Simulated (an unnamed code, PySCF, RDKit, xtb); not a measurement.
**Isomers of C2H6B2F4, a sample narrowed down**

A sample of isomers of C2H6B2F4 is drawn. Aim: find which of them has the lowest free energy at 298.15 K, then its properties. The sample is small against all isomers, and the most stable one of this formula need not be in it.

The funnel: GFN2-xTB relaxations, single points with a density functional, relaxations at PBE0-D4/def2-SVP, harmonic vibrations (at GFN2-xTB), and a last energy at a higher level. All values are calculated.

3 further runs of the same task are left out: 3 set aside as unsound or not needed.

## (1) Drawing up candidates

O–O, O–halogen and N–halogen bonds and N–N–N chains are not drawn. That gives 12 candidates. 16 further drawn patterns joined in a later round (c835, c400, c083, c846, c076, c353, c027, c243 and others).

| label | SMILES | spin |
| --- | --- | --- |
| c089 | CC[B@-]1(F)[F+][B@@H-](F)[F+]1 | singlet |
| c121 | C/[B-](F)=C\[B-](F)([FH+])[FH+] | singlet |
| c468 | C[B@-]1(F)[F+][B@-](C)(F)[F+]1 | singlet |
| c542 | C[B-]1(F)[F+][B-](C)(F)[F+]1 | singlet |
| c565 | C[B@-]1(F)C[B@@-](F)([FH+])[F+]1 | singlet |
| c597 | C[B@-]1(F)C[B@-](F)([FH+])[F+]1 | singlet |
| c636 | FCC[B-]1(F)[F+][BH2-][F+]1 | singlet |
| c659 | C[B@H-]1[F+][B@@-](F)(CF)[F+]1 | singlet |
| c741 | CC[B@-]1(F)[F+][B@H-](F)[F+]1 | singlet |
| c866 | C/[B-](F)=C/[B-](F)([FH+])[FH+] | singlet |
| c874 | C[B@H-]1[F+][B@-](F)(CF)[F+]1 | singlet |
| c974 | C[B@-]1(F)[F+][B@@-](C)(F)[F+]1 | singlet |

Candidates are built by distance geometry, with a force field where one applies, in up to four conformers (letters a to d).

## (2) Cheap relaxation of all starts

All 67 starts are relaxed the same way. One of them, c874c (drawn by moving bonds, embedded by distance geometry), in full:

File start.xyz:

```xyz
14
c874c
C      3.276123     0.277324    -0.864995
C     -0.742834    -1.270376     0.225307
B      1.751370    -0.063343    -0.533654
B      0.749189    -1.236903     0.696640
F      1.613074    -1.500029    -0.432750
F      0.881806    -2.117077     1.863206
F     -1.019238    -0.416888    -0.841448
F      1.333910     0.080167     0.807849
H      3.727961     0.948520    -0.178532
H      3.313478     0.646006    -1.911440
H      3.881997    -0.694226    -0.914180
H      1.073116     0.476519    -1.263710
H     -1.491557    -1.112366     1.047678
H     -0.972318    -2.342401    -0.193462
```

Started as:

```bash
$ xtb start.xyz --gfn 2 --opt
```

What it wrote, shortened:

```text
* xtb version 6.7.1
[...]
          :  # basis functions                  38          :
[...]
          :  # electrons                        48          :
[...]
          :  Hamiltonian                  GFN2-xTB          :
[...]
          :  net charge                          0          :
          :  unpaired electrons                  0          :
[...]
   *** convergence criteria satisfied after 11 iterations ***
[...]
   *** GEOMETRY OPTIMIZATION CONVERGED AFTER 29 ITERATIONS ***
[...]
   *** convergence criteria satisfied after 3 iterations ***
[...]
         ::                     SUMMARY                     ::
         :::::::::::::::::::::::::::::::::::::::::::::::::::::
         :: total energy             -28.858063723873 Eh    ::
         :: gradient norm              0.000307635590 Eh/a0 ::
         :: HOMO-LUMO gap              9.441618153935 eV    ::
         ::.................................................::
         :: SCC energy               -29.004858510748 Eh    ::
         :: -> isotropic ES            0.098707951251 Eh    ::
         :: -> anisotropic ES          0.000983314276 Eh    ::
         :: -> anisotropic XC         -0.009405930365 Eh    ::
         :: -> dispersion             -0.006925453048 Eh    ::
         :: repulsion energy           0.146794786875 Eh    ::
         :: add. restraining           0.000000000000 Eh    ::
         :: total charge               0.000000000000 e     ::
         :::::::::::::::::::::::::::::::::::::::::::::::::::::
[...]
        24        2.0000           -0.4392180             -11.9517 (HOMO)
        25                         -0.0922450              -2.5101 (LUMO)
[...]
          | TOTAL ENERGY              -28.858063723873 Eh   |
          | GRADIENT NORM               0.000307635590 Eh/α |
          | HOMO-LUMO GAP               9.441618153935 eV   |
           -------------------------------------------------
[...]
```

## (3) What the search left

63 of the 67 relaxations converged; the search merged 6 into others by its test of bonds and energy. 57 distinct structures remain, the lowest 22 here:

| label | start | SMILES after | spin | energy (kcal/mol) | note |
| --- | --- | --- | --- | --- | --- |
| c542d | drawn | CB(F)F.CB(F)F | singlet | -11.3 | fell apart |
| c974a | drawn | CB(F)F.CB(F)F | singlet | -11.2 | fell apart |
| c974b | drawn | CB(F)F.CB(F)F | singlet | -11.1 | fell apart |
| c468a | drawn | CB(F)F.CB(F)F | singlet | -11.0 | fell apart |
| c542b | drawn | CB(F)F.CB(F)F | singlet | -10.9 | fell apart |
| c835a | drawn | CCB(F)F.FBF | singlet | -10.9 | fell apart |
| c089b | drawn | CCB(F)F.FBF | singlet | -10.8 | fell apart |
| c089a | drawn | CCB(F)F.FBF | singlet | -10.8 | fell apart |
| c741d | drawn | CCB(F)F.FBF | singlet | -10.7 | fell apart |
| c089d | drawn | CCB(F)F.FBF | singlet | -10.6 | fell apart |
| c741b | drawn | [CH3][CH2][B]1([F])[F][BH]([F])[F]1 ‡ | singlet | 0.0 |  |
| c741a | drawn | [CH3][CH2][B]1([F])[F][BH]([F])[F]1 ‡ | singlet | 0.4 |  |
| c741c | drawn | [CH3][CH2][B]1([F])[F][BH]([F])[F]1 ‡ | singlet | 0.4 |  |
| c089c | drawn | [CH3][CH2][B]1([F])[F][BH]([F])[F]1 ‡ | singlet | 1.8 |  |
| c468b | drawn | [CH3][B]1([F])[F][B]([CH3])([F])[F]1 ‡ | singlet | 2.1 |  |
| c542c | drawn | [CH3][B]1([F])[F][B]([CH3])([F])[F]1 ‡ | singlet | 3.6 |  |
| c243a | drawn | FBCCF.FBF | singlet | 23.0 | fell apart |
| c541b | drawn | CB(F)F.FBCF | singlet | 28.8 | fell apart |
| c636c | drawn | [F][CH2][CH2][B]1([F])[F][BH2][F]1 ‡ | singlet | 30.3 |  |
| c636a | drawn | [F][CH2][CH2][B]1([F])[F][BH2][F]1 ‡ | singlet | 30.7 |  |
| c636b | drawn | [F][CH2][CH2][B]1([F])[F][BH2][F]1 ‡ | singlet | 30.7 |  |
| c076b | drawn | CBF.FCB(F)F | singlet | 30.9 | fell apart |

‡ marks the bonded skeleton alone, with all bonds drawn single: no Lewis structure was assigned that passes a check against the bond lengths.

## (4) Screening with a density functional

A choice of the minima (the low ones first, few conformers of a pattern, up to a cap) and the lowest that fell apart get a single point at r2SCAN-D4/def2-SVP on the tight-binding geometry, and one at HF/STO-3G for comparison. Some singlets are also tried as triplets at the same geometry (label ending in t). Within 30 kcal/mol but not screened, among others: c741c. The first, c468b:

File input.yaml:

```yaml
crystal:
  periodic: [false, false, false]
  atoms:
    - {symbol: C, position_ang: [1.504777, 2.671521, -1.071855]}
    - {symbol: C, position_ang: [-1.794621, 0.734082, 1.876683]}
    - {symbol: B, position_ang: [0.812030, 2.275982, 0.294275]}
    - {symbol: B, position_ang: [-1.138877, 1.108946, 0.487084]}
    - {symbol: F, position_ang: [1.361936, 2.517441, 1.477625]}
    - {symbol: F, position_ang: [0.335955, 0.762472, 0.349940]}
    - {symbol: F, position_ang: [-1.715016, 0.852602, -0.679287]}
    - {symbol: F, position_ang: [-0.663712, 2.626823, 0.404536]}
    - {symbol: H, position_ang: [1.636519, 3.748407, -1.140004]}
    - {symbol: H, position_ang: [0.913390, 2.353903, -1.925565]}
    - {symbol: H, position_ang: [2.488254, 2.217514, -1.155895]}
    - {symbol: H, position_ang: [-1.928717, -0.340549, 1.963689]}
    - {symbol: H, position_ang: [-1.177194, 1.061869, 2.708476]}
    - {symbol: H, position_ang: [-2.773939, 1.192457, 1.983089]}
basis:
  gaussian:
    orbitals: def2-SVP
hamiltonian:
  xc: r2scan
  dispersion: d4
scf:
  lower_state_search: off
output:
  orbitals: {seedname: orbitals}
```

Started as:

```bash
$ dft run input.yaml --threads 2 --pin off --max-ram 6090MiB --events-out events.jsonl --progress --plain --runs-dir runs
```

What it wrote, shortened:

```text
Warning: RAYON_NUM_THREADS=2 ignored (pool sized by the plan → 2); use --threads N
Functional definition: r2SCAN
  name "r2SCAN"
[...]
1564 factors; their error is unknown
[...]
mean field -14381.10298531 eV, -528.4957868484 hartree, gradient 8.5e-6 eV, S^2 0.000000; 0 other end points of the search recorded, 0 dependent functions left out
reference -14381.10299609 eV, -528.4957872447 hartree; 32, 32 occupied and 110, 110 virtual orbitals, 1564 factors
Total energy: -14381.17380891 eV, -528.4983895676 hartree
Checks for a lower state left out: stability, starts, cluster_reference, orbital_swaps, neighbouring_geometries, increment
```

Wall time 3.6 s (2 threads of Arm Neoverse V1, shared host); peak memory 0.18 GiB.

Relative energies in kcal/mol, each column from its lowest structure that stays in one piece:

| label | SMILES | spin | GFN2-xTB | HF/STO-3G | r2SCAN-D4/def2-SVP |
| --- | --- | --- | --- | --- | --- |
| c542d | CB(F)F.CB(F)F | singlet | -11.3 | 34.6 | -9.3 |
| c468b | [CH3][B]1([F])[F][B]([CH3])([F])[F]1 ‡ | singlet | 2.1 | 0.6 | 0.0 |
| c542c | [CH3][B]1([F])[F][B]([CH3])([F])[F]1 ‡ | singlet | 3.6 | 0.0 | 0.4 |
| c741b | [CH3][CH2][B]1([F])[F][BH]([F])[F]1 ‡ | singlet | 0.0 | 11.3 | 16.7 |
| c741a | [CH3][CH2][B]1([F])[F][BH]([F])[F]1 ‡ | singlet | 0.4 | 11.4 | 17.2 |
| c089c | [CH3][CH2][B]1([F])[F][BH]([F])[F]1 ‡ | singlet | 1.8 | 11.5 | 17.3 |
| c468bt | [CH3][B]1([F])[F][B]([CH3])([F])[F]1 ‡ | triplet | – | – | 210.3 |
| c741bt | [CH3][CH2][B]1([F])[F][BH]([F])[F]1 ‡ | triplet | – | – | 217.1 |

‡ marks the bonded skeleton alone, with all bonds drawn single: no Lewis structure was assigned that passes a check against the bond lengths.

Measured from c468b, GFN2-xTB misplaces c741a by 19 kcal/mol against r2SCAN-D4/def2-SVP, so minima dropped on its energies alone could hide the lowest isomer.

## (5) Refinement at PBE0-D4/def2-SVP

4 candidates are relaxed at PBE0-D4/def2-SVP (chosen among the lowest in one piece). The first, c468b:

File input.yaml:

```yaml
basis:
  gaussian: {orbitals: def2-SVP}
crystal:
  periodic: [false, false, false]
  atoms:
    - symbol: C
      position_ang: [1.504777, 2.671521, -1.071855]
    - symbol: C
      position_ang: [-1.794621, 0.734082, 1.876683]
    - symbol: B
      position_ang: [0.812030, 2.275982, 0.294275]
    - symbol: B
      position_ang: [-1.138877, 1.108946, 0.487084]
    - symbol: F
      position_ang: [1.361936, 2.517441, 1.477625]
    - symbol: F
      position_ang: [0.335955, 0.762472, 0.349940]
    - symbol: F
      position_ang: [-1.715016, 0.852602, -0.679287]
    - symbol: F
      position_ang: [-0.663712, 2.626823, 0.404536]
    - symbol: H
      position_ang: [1.636519, 3.748407, -1.140004]
    - symbol: H
      position_ang: [0.913390, 2.353903, -1.925565]
    - symbol: H
      position_ang: [2.488254, 2.217514, -1.155895]
    - symbol: H
      position_ang: [-1.928717, -0.340549, 1.963689]
    - symbol: H
      position_ang: [-1.177194, 1.061869, 2.708476]
    - symbol: H
      position_ang: [-2.773939, 1.192457, 1.983089]
relax: {f_tol: 0.006}
hamiltonian: {xc: pbe0, dispersion: d4}
scf: {lower_state_search: "off"}
```

Started as:

```bash
$ dft run input.yaml --threads 2 --pin off --max-ram 6090MiB --events-out events.jsonl --progress --plain --runs-dir runs
```

What it wrote, shortened:

```text
Warning: RAYON_NUM_THREADS=2 ignored (pool sized by the plan → 2); use --threads N
[...]
Functional definition: PBE0
  name "PBE0"
[...]
1553 factors; integrals over basis functions are off by at most 3.3e-4 eV
[...]
mean field -14373.12685415 eV, -528.2026694347 hartree, gradient 6.5e-6 eV, S^2 0.000000; 0 other end points of the search recorded, 0 dependent functions left out
[...]
Atom 10 at     2.466816     2.191758    -1.150178 Å, force    -0.000050    -0.000078     0.000059 eV/Å
Atom 11 at    -1.903010    -0.339852     1.908617 Å, force    -0.000025    -0.000075    -0.000032 eV/Å
Atom 12 at    -1.157587     1.076930     2.697386 Å, force    -0.000009     0.000000    -0.000033 eV/Å
Atom 13 at    -2.771694     1.206654     1.947131 Å, force    -0.000045    -0.000037     0.000026 eV/Å
Dipole moment:     0.000162     0.000122    -0.000013 e Å
Checks for a lower state left out: stability, starts, cluster_reference, orbital_swaps, neighbouring_geometries, increment
```

It took 47 s on 2 threads of Arm Neoverse V1, shared host; peak memory 0.36 GiB.

Energy change by step (eV): 0.0000, -0.0545, -0.0594, -0.0598, -0.0599, -0.0609, -0.0610, -0.0610, -0.0610, -0.0610.

After the run. Bond lengths: C1–B3 1.558 Å, C2–B4 1.558 Å, B3–F5 1.329 Å, B3–F6 1.565 Å, B4–F6 1.565 Å, B4–F7 1.328 Å, B3–F8 1.565 Å, B4–F8 1.565 Å, C1–H9 1.101 Å, C1–H10 1.099 Å, C1–H11 1.101 Å, C2–H12 1.101 Å, C2–H13 1.099 Å, C2–H14 1.101 Å. Some angles: C1–B3–F5 123.1°, C1–B3–F6 112.9°, C1–B3–F8 112.9°, F5–B3–F6 107.7°, F5–B3–F8 107.7°, F6–B3–F8 86.4°, C2–B4–F6 112.9°, C2–B4–F7 123.1°, C2–B4–F8 112.9°, F6–B4–F7 107.7°.

## (6) The relaxed candidates

| label | spin | r2SCAN-D4/def2-SVP (kcal/mol) | PBE0-D4/def2-SVP, relaxed (kcal/mol) | time |
| --- | --- | --- | --- | --- |
| c468b | singlet | 0.0 | 0.0 | 47 s |
| c542c | singlet | 0.4 | 0.7 | 37 s |
| c741b | singlet | 16.7 | 15.6 | 57 s |
| c741a | singlet | 17.2 | 16.1 | 56 s |

c468b: Bond lengths: C1–B3 1.558 Å, C2–B4 1.558 Å, B3–F5 1.329 Å, B3–F6 1.565 Å, B4–F6 1.565 Å, B4–F7 1.328 Å, B3–F8 1.565 Å, B4–F8 1.565 Å, C1–H9 1.101 Å, C1–H10 1.099 Å, C1–H11 1.101 Å, C2–H12 1.101 Å, C2–H13 1.099 Å, C2–H14 1.101 Å. Some angles: C1–B3–F5 123.1°, C1–B3–F6 112.9°, C1–B3–F8 112.9°, F5–B3–F6 107.7°, F5–B3–F8 107.7°, F6–B3–F8 86.4°, C2–B4–F6 112.9°, C2–B4–F7 123.1°, C2–B4–F8 112.9°, F6–B4–F7 107.7°.

c542c: Bond lengths: C1–B3 1.560 Å, C2–B4 1.560 Å, B3–F5 1.326 Å, B3–F6 1.564 Å, B4–F6 1.565 Å, B4–F7 1.326 Å, B3–F8 1.565 Å, B4–F8 1.564 Å, C1–H9 1.099 Å, C1–H10 1.101 Å, C1–H11 1.101 Å, C2–H12 1.099 Å, C2–H13 1.101 Å, C2–H14 1.101 Å. Some angles: C1–B3–F5 122.7°, C1–B3–F6 112.8°, C1–B3–F8 112.8°, F5–B3–F6 108.2°, F5–B3–F8 108.1°, F6–B3–F8 86.3°, C2–B4–F6 112.8°, C2–B4–F7 122.7°, C2–B4–F8 112.8°, F6–B4–F7 108.1°.

c741b: Bond lengths: C1–C2 1.525 Å, C2–B3 1.560 Å, B3–F5 1.324 Å, B3–F6 1.580 Å, B4–F6 1.541 Å, B4–F7 1.322 Å, B3–F8 1.579 Å, B4–F8 1.542 Å, C1–H9 1.100 Å, C1–H10 1.100 Å, C1–H11 1.100 Å, C2–H12 1.105 Å, C2–H13 1.105 Å, B4–H14 1.200 Å. Some angles: C1–C2–B3 116.5°, C2–B3–F5 123.0°, C2–B3–F6 113.4°, C2–B3–F8 113.5°, F5–B3–F6 107.6°, F5–B3–F8 107.6°, F6–B3–F8 85.1°, B3–F6–B4 93.5°, F6–B4–F7 109.6°, F6–B4–F8 87.7°.

c741a: Bond lengths: C1–C2 1.528 Å, C2–B3 1.560 Å, B3–F5 1.324 Å, B3–F6 1.553 Å, B4–F6 1.562 Å, B4–F7 1.322 Å, B3–F8 1.605 Å, B4–F8 1.522 Å, C1–H9 1.101 Å, C1–H10 1.100 Å, C1–H11 1.101 Å, C2–H12 1.102 Å, C2–H13 1.105 Å, B4–H14 1.200 Å. Some angles: C1–C2–B3 112.8°, C2–B3–F5 123.7°, C2–B3–F6 113.6°, C2–B3–F8 111.8°, F5–B3–F6 108.6°, F5–B3–F8 107.0°, F6–B3–F8 85.3°, B3–F6–B4 93.6°, F6–B4–F7 108.7°, F6–B4–F8 87.9°.

## (7) Harmonic analysis of the finalists

The lowest few go on as finalists. In this search the thermal terms come from GFN2-xTB at its own nearest minimum. The first, c468b:

File start.xyz:

```xyz
14
c468b
C      1.468852     2.646111    -1.051482
C     -1.774003     0.751828     1.847851
B      0.838625     2.257621     0.319167
B     -1.144793     1.139508     0.476501
F      1.404098     2.546250     1.486161
F      0.371391     0.765109     0.374118
F     -1.711075     0.850355    -0.689939
F     -0.677594     2.632032     0.420684
H      1.597482     3.737884    -1.111495
H      0.853278     2.321281    -1.901730
H      2.466816     2.191758    -1.150178
H     -1.903010    -0.339852     1.908617
H     -1.157587     1.076930     2.697386
H     -2.771694     1.206654     1.947131
```

Started as:

```bash
$ xtb start.xyz --gfn 2 --ohess tight
```

What it wrote, shortened:

```text
[...]
         ::                     SUMMARY                     ::
         :::::::::::::::::::::::::::::::::::::::::::::::::::::
         :: total energy             -28.915786006340 Eh    ::
         :: gradient norm              0.000073393108 Eh/a0 ::
         :: HOMO-LUMO gap             10.476427029335 eV    ::
         ::.................................................::
         :: SCC energy               -29.079532456385 Eh    ::
         :: -> isotropic ES            0.109326238116 Eh    ::
         :: -> anisotropic ES          0.000439355163 Eh    ::
         :: -> anisotropic XC         -0.005381076895 Eh    ::
         :: -> dispersion             -0.006782883945 Eh    ::
         :: repulsion energy           0.163746450045 Eh    ::
         :: add. restraining           0.000000000000 Eh    ::
         :: total charge               0.000000000000 e     ::
         :::::::::::::::::::::::::::::::::::::::::::::::::::::
[...]
          | TOTAL ENERGY              -28.915786006340 Eh   |
          | TOTAL ENTHALPY            -28.814667065727 Eh   |
          | TOTAL FREE ENERGY         -28.859225554100 Eh   |
          | GRADIENT NORM               0.000073365124 Eh/α |
[...]
```

## (8) Zero-point energy and free-energy terms

As xtb prints them, at 298.15 K, with its own treatment of low modes:

| label | SMILES | spin | lowest mode (cm⁻¹) | zero-point (kcal/mol) | G − E (kcal/mol) |
| --- | --- | --- | --- | --- | --- |
| c468b | [CH3][B]1([F])[F][B]([CH3])([F])[F]1 ‡ | singlet | 91i | 56.7 | 35.5 |
| c542c | [CH3][B]1([F])[F][B]([CH3])([F])[F]1 ‡ | singlet | 125i | 56.7 | 35.4 |
| c741b | [CH3][CH2][B]1([F])[F][BH]([F])[F]1 ‡ | singlet | 42 | 57.6 | 35.8 |
| c741a | [CH3][CH2][B]1([F])[F][BH]([F])[F]1 ‡ | singlet | 36 | 57.5 | 35.4 |

‡ marks the bonded skeleton alone, with all bonds drawn single: no Lewis structure was assigned that passes a check against the bond lengths.

c468b, c542c keep an imaginary mode, so the thermal terms were not taken at a true minimum.

## (9) The final energy

Each finalist gets a single point at CCSD(T)/def2-SVP + MP2/def2-TZVPP - MP2/def2-SVP.

c468b, CCSD(T)/def2-SVP:

File input.yaml:

```yaml
crystal:
  periodic: [false, false, false]
  atoms:
    - symbol: C
      position_ang: [1.468852, 2.646111, -1.051482]
    - symbol: C
      position_ang: [-1.774003, 0.751828, 1.847851]
    - symbol: B
      position_ang: [0.838625, 2.257621, 0.319167]
    - symbol: B
      position_ang: [-1.144793, 1.139508, 0.476501]
    - symbol: F
      position_ang: [1.404098, 2.546250, 1.486161]
    - symbol: F
      position_ang: [0.371391, 0.765109, 0.374118]
    - symbol: F
      position_ang: [-1.711075, 0.850355, -0.689939]
    - symbol: F
      position_ang: [-0.677594, 2.632032, 0.420684]
    - symbol: H
      position_ang: [1.597482, 3.737884, -1.111495]
    - symbol: H
      position_ang: [0.853278, 2.321281, -1.901730]
    - symbol: H
      position_ang: [2.466816, 2.191758, -1.150178]
    - symbol: H
      position_ang: [-1.903010, -0.339852, 1.908617]
    - symbol: H
      position_ang: [-1.157587, 1.076930, 2.697386]
    - symbol: H
      position_ang: [-2.771694, 1.206654, 1.947131]
basis:
  gaussian:
    orbitals: def2-SVP
correlation:
  method: ccsd_t
  frozen_orbitals: {C: 1, F: 1, B: 1, H: 0}
```

Started as:

```bash
$ dft run input.yaml --threads 2 --pin off --max-ram 6090MiB --events-out events.jsonl --progress --plain --runs-dir runs
```

What it wrote, shortened:

```text
Warning: RAYON_NUM_THREADS=2 ignored (pool sized by the plan → 2); use --threads N
Functional definition: HF
  name "HF"
[...]
1400 factors; integrals over basis functions are off by at most 1.0e-3 eV
[...]
mean field -14318.47971830 eV, -526.1944242334 hartree, gradient 2.2e-6 eV, S^2 0.000000; 0 other end points of the search recorded, 0 dependent functions left out
8 core orbitals not correlated: weight in the atoms' cores, before any rotation towards them, 1.000 or more for the frozen orbitals, at most 0.000 for the correlated occupied ones
reference -14318.47971830 eV, -526.1944242334 hartree; 24, 24 occupied and 110, 110 virtual orbitals, 1400 factors
second order -32.74093136 eV of doubles, -0.00000000 eV of singles
cycle   1  -33.19170829 eV  change   -4.5e-1 eV  update   1.2e-1
[...]
cycle   8  -34.04232030 eV  change    5.2e-5 eV  update   2.6e-5
perturbative correction -0.72091082 eV, -0.0264929840 hartree
Total energy: -14353.24294942 eV, -527.4719494139 hartree
```

Wall time 99 s (2 threads of Arm Neoverse V1, shared host); peak memory 1.3 GiB.

## (10) c468b at MP2/def2-TZVPP

File input.yaml:

```yaml
crystal:
  periodic: [false, false, false]
  atoms:
    - {symbol: C, position_ang: [1.468852, 2.646111, -1.051482]}
    - {symbol: C, position_ang: [-1.774003, 0.751828, 1.847851]}
    - {symbol: B, position_ang: [0.838625, 2.257621, 0.319167]}
    - {symbol: B, position_ang: [-1.144793, 1.139508, 0.476501]}
    - {symbol: F, position_ang: [1.404098, 2.546250, 1.486161]}
    - {symbol: F, position_ang: [0.371391, 0.765109, 0.374118]}
    - {symbol: F, position_ang: [-1.711075, 0.850355, -0.689939]}
    - {symbol: F, position_ang: [-0.677594, 2.632032, 0.420684]}
    - {symbol: H, position_ang: [1.597482, 3.737884, -1.111495]}
    - {symbol: H, position_ang: [0.853278, 2.321281, -1.901730]}
    - {symbol: H, position_ang: [2.466816, 2.191758, -1.150178]}
    - {symbol: H, position_ang: [-1.903010, -0.339852, 1.908617]}
    - {symbol: H, position_ang: [-1.157587, 1.076930, 2.697386]}
    - {symbol: H, position_ang: [-2.771694, 1.206654, 1.947131]}
basis:
  gaussian: {orbitals: def2-TZVPP}
correlation: {method: mp2, frozen_orbitals: {C: 1, F: 1, B: 1, H: 0}}
```

Started as:

```bash
$ dft run input.yaml --threads 2 --pin off --max-ram 6090MiB --events-out events.jsonl --progress --plain --runs-dir runs
```

What it wrote, shortened:

```text
Warning: RAYON_NUM_THREADS=2 ignored (pool sized by the plan → 2); use --threads N
[... 2 set-up lines as earlier in the session ...]
[...]
2050 factors; integrals over basis functions are off by at most 1.2e-3 eV
[...]
mean field -14335.88905479 eV, -526.8342055488 hartree, gradient 1.1e-6 eV, S^2 0.000000; 0 other end points of the search recorded, 0 dependent functions left out
8 core orbitals not correlated: weight in the atoms' cores, before any rotation towards them, 1.000 or more for the frozen orbitals, at most 0.000 for the correlated occupied ones
reference -14335.88905479 eV, -526.8342055488 hartree; 24, 24 occupied and 300, 300 virtual orbitals, 2050 factors
second order -42.39922654 eV of doubles, -0.00000000 eV of singles
Total energy: -14378.28828133 eV, -528.3923483850 hartree
```

Wall time 20 s (2 threads of Arm Neoverse V1, shared host); peak memory 1.1 GiB.

(Continued in part 2 of 2.)
